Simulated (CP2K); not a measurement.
# CH4BClSi (SMILES Cl[SiH]1BC1): AM1

What is the vertical electron affinity of CH4BClSi at AM1? 

The calculation is run with CP2K 2026.2.

5 further runs of the same task are left out: 1 that didn't finish, 4 set aside as unsound or not needed.

## 1. Starting point

The species is CH4BClSi (8 atoms), meant as a singlet with charge 0. As SMILES, `Cl[SiH]1BC1`. The shape comes from a force field and isn't a relaxed structure.

Bond lengths: Cl1–Si2 2.114 Å, Si2–B3 2.029 Å, Si2–C4 1.777 Å, B3–C4 1.581 Å, Si2–H5 1.466 Å, B3–H6 1.194 Å, C4–H7 1.068 Å, C4–H8 1.133 Å. Some angles: Cl1–Si2–B3 107.3°, Cl1–Si2–C4 111.8°, B3–Si2–C4 48.5°, Si2–B3–C4 57.4°, Si2–C4–B3 74.1°, Cl1–Si2–H5 122.3°, B3–Si2–H5 106.1°, C4–Si2–H5 125.6°, Si2–B3–H6 151.2°, C4–B3–H6 150.6°.

## 2. The energy at AM1

Input file calc.inp:

```
&GLOBAL
  PROJECT_NAME calc
  RUN_TYPE ENERGY
  PRINT_LEVEL MEDIUM
&END GLOBAL

&FORCE_EVAL
  METHOD QS
  &DFT
    # Quickstep
    &QS
      METHOD AM1
      EPS_DEFAULT 1.0E-10
      &SE
        &COULOMB
          CUTOFF [angstrom] 50
          RC_RANGE [angstrom] 0
        &END COULOMB
        &EXCHANGE
          CUTOFF [angstrom] 50
          RC_RANGE [angstrom] 0
        &END EXCHANGE
      &END SE
    &END QS
    # no periodic images
    &POISSON
      PERIODIC NONE
      POISSON_SOLVER ANALYTIC
    &END POISSON
    &SCF
      SCF_GUESS ATOMIC
      EPS_SCF 1.0E-06
      MAX_SCF 150
      ADDED_MOS 2
      &DIAGONALIZATION
        ALGORITHM STANDARD
      &END DIAGONALIZATION
      &MIXING
        METHOD DIRECT_P_MIXING
        ALPHA 0.4
      &END MIXING
    &END SCF
    # extra output
    &PRINT
      &MOMENTS
        PERIODIC F
        REFERENCE COM
        MAX_MOMENT 1
      &END MOMENTS
      &MO ON
        ENERGIES T
        OCCUPATION_NUMBERS T
        NDIGITS 6
        &EACH
          QS_SCF 0
        &END EACH
        ADD_LAST NUMERIC
      &END MO
      &HIRSHFELD OFF
      &END HIRSHFELD
    &END PRINT
  &END DFT
  &SUBSYS
    # vacuum box
    &CELL
      ABC 11.1 11.4 11.4
      PERIODIC NONE
    &END CELL
    &COORD
      UNIT bohr
      Cl     3.0917809     3.2665806    -2.0756752
      Si    -0.3038680     1.2334242    -1.5337017
      B     -0.3499773     0.0379835     2.1093123
      C      0.2528454    -1.7876809    -0.1770673
      H     -2.7922593     2.3578113    -2.0032987
      H     -0.4204641     0.4546681     4.3263390
      H      2.1104461    -2.5721062    -0.2800574
      H     -1.4144600    -3.0987729    -0.4712977
    &END COORD
    &TOPOLOGY
      &CENTER_COORDINATES
      &END CENTER_COORDINATES
    &END TOPOLOGY
  &END SUBSYS
&END FORCE_EVAL
```

Launch:

```console
$ OMP_NUM_THREADS=1 cp2k.psmp -i calc.inp -o calc.out
```

The log of the run:

```text
CP2K| version string:                                       CP2K version 2026.2
[...]
 GLOBAL| Method name                                                        CP2K
[...]
 GLOBAL| Run type                                                         ENERGY
[...]
                             - Atoms:                                          8
[...]
                             - Spherical basis functions:                     20
[...]
 Number of electrons:                                                         22
[...]
     1 P_Mix/Diag. 0.40E+00    0.0     0.71551334       -21.5729625570 -2.16E+01
[...]
    19 DIIS/Diag.  0.26E-06    0.0     0.00000071       -26.0443080691 -2.81E-12
  *** SCF run converged in    19 steps ***
  Core-core repulsion energy [eV]:                           1057.98251100016705
  Core Hamiltonian energy [eV]:                             -1121.46324422058660
  Two-electron integral energy [eV]:                        -1290.44186185481840
  Electronic energy [eV]:                                   -1766.68417514799580
  Total energy [eV]:                                         -708.70166414782875
  Atomic reference energy [eV]:                               709.60872535409283
  Heat of formation [kcal/mol]:                                20.91732999078798
[...]
 SE_DIPOLE| Moment [Debye]          1.91809991       1.69344137      -2.14755853
 SE_DIPOLE| Derivative [a.u.]       0.00000000       0.00000000       0.00000000
 ENERGY| Total FORCE_EVAL ( QS ) energy [hartree]            -26.044308069141973
[...]
```

It took 0.46 s on 1 thread of Arm Neoverse N1, shared host; peak memory 0.13 GiB.

## 3. The doublet anion

Input file mol.inp:

```
&FORCE_EVAL
  METHOD QS
  &DFT
    CHARGE -1
    MULTIPLICITY 2
    UKS T
    &QS
      METHOD AM1
      EPS_DEFAULT 1.0E-10
      &SE
        &COULOMB
          CUTOFF [angstrom] 50
          RC_RANGE [angstrom] 0
        &END COULOMB
        &EXCHANGE
          CUTOFF [angstrom] 50
          RC_RANGE [angstrom] 0
        &END EXCHANGE
      &END SE
    &END QS
    ! isolated system
    &POISSON
      PERIODIC NONE
      POISSON_SOLVER ANALYTIC
    &END POISSON
    ! SCF settings
    &SCF
      SCF_GUESS ATOMIC
      EPS_SCF 1.0E-06
      MAX_SCF 40
      &OT
        MINIMIZER DIIS
        PRECONDITIONER FULL_ALL
      &END OT
      &OUTER_SCF
        EPS_SCF 1.0E-06
        MAX_SCF 8
      &END OUTER_SCF
    &END SCF
    ! extra output
    &PRINT
      &MOMENTS
        PERIODIC F
        REFERENCE COM
        MAX_MOMENT 1
      &END MOMENTS
      &MO_CUBES
        NLUMO 1
        NHOMO -1
        WRITE_CUBE F
      &END MO_CUBES
      &HIRSHFELD OFF
      &END HIRSHFELD
    &END PRINT
  &END DFT
  ! atoms, cell and kinds
  &SUBSYS
    ! vacuum box
    &CELL
      ABC 11.1 11.4 11.4
      PERIODIC NONE
    &END CELL
    &COORD
      UNIT bohr
      Cl     3.0917809     3.2665806    -2.0756752
      Si    -0.3038680     1.2334242    -1.5337017
      B     -0.3499773     0.0379835     2.1093123
      C      0.2528454    -1.7876809    -0.1770673
      H     -2.7922593     2.3578113    -2.0032987
      H     -0.4204641     0.4546681     4.3263390
      H      2.1104461    -2.5721062    -0.2800574
      H     -1.4144600    -3.0987729    -0.4712977
    &END COORD
    &TOPOLOGY
      &CENTER_COORDINATES
      &END CENTER_COORDINATES
    &END TOPOLOGY
  &END SUBSYS
&END FORCE_EVAL
&GLOBAL
  PROJECT_NAME mol
  RUN_TYPE ENERGY
  PRINT_LEVEL MEDIUM
&END GLOBAL
```

Launch:

```console
$ OMP_NUM_THREADS=1 cp2k.psmp -i mol.inp -o mol.out
```

The log of the run:

```text
CP2K| version string:                                       CP2K version 2026.2
[...]
 GLOBAL| Method name                                                        CP2K
[...]
 GLOBAL| Run type                                                         ENERGY
[...]
                             - Atoms:                                          8
[...]
                             - Spherical basis functions:                     20
[...]
 Number of electrons:                                                         12
[...]
     1 OT DIIS     0.15E+00    0.0     0.22397477       -21.4905048564 -2.15E+01
[...]
    35 OT DIIS     0.15E+00    0.0     0.00000058       -26.0713877585 -3.81E-10
  *** SCF run converged in    35 steps ***
  Core-core repulsion energy [eV]:                           1057.98251100016705
  Core Hamiltonian energy [eV]:                             -1145.39031544658519
  Two-electron integral energy [eV]:                        -1244.06147104681054
  Electronic energy [eV]:                                   -1767.42105096999057
  Total energy [eV]:                                         -709.43853996982341
  Atomic reference energy [eV]:                               709.60872535409283
  Heat of formation [kcal/mol]:                                 3.92456850517765
[...]
 SE_DIPOLE| Moment [Debye]         -1.58039937      -0.09349292       0.75737147
 SE_DIPOLE| Derivative [a.u.]       0.00000000       0.00000000       0.00000000
 *** WARNING in qs_scf_post_se.F:140 :: Printing of MO cube files not ***
 *** implemented for Semi-Empirical method.                           ***
 ENERGY| Total FORCE_EVAL ( QS ) energy [hartree]            -26.071387758505772
[...]
```

Run time: 2.2 s. Hardware: 1 thread of Arm Neoverse N1, shared host; peak memory 0.14 GiB.

## 4. Results

At AM1:

| quantity | value |
| --- | --- |
| singlet CH4BClSi: total energy | -26.04431 Eh |
| singlet CH4BClSi: dipole moment | 3.34 D |
| singlet CH4BClSi: HOMO energy | -8.46 eV |
| singlet CH4BClSi: LUMO energy | -0.21 eV |
| singlet CH4BClSi: HOMO–LUMO gap | 8.26 eV |
| singlet CH4BClSi: heat of formation | 20.9 kcal/mol |
| doublet anion: total energy | -26.07139 Eh |
| doublet anion: heat of formation | 3.9 kcal/mol |
| vertical electron affinity (to the doublet anion) | 0.737 eV |

At fixed nuclei the extra electron is bound by 0.74 eV (17.0 kcal/mol). A minimal valence basis can't be trusted even for the sign of an electron affinity.
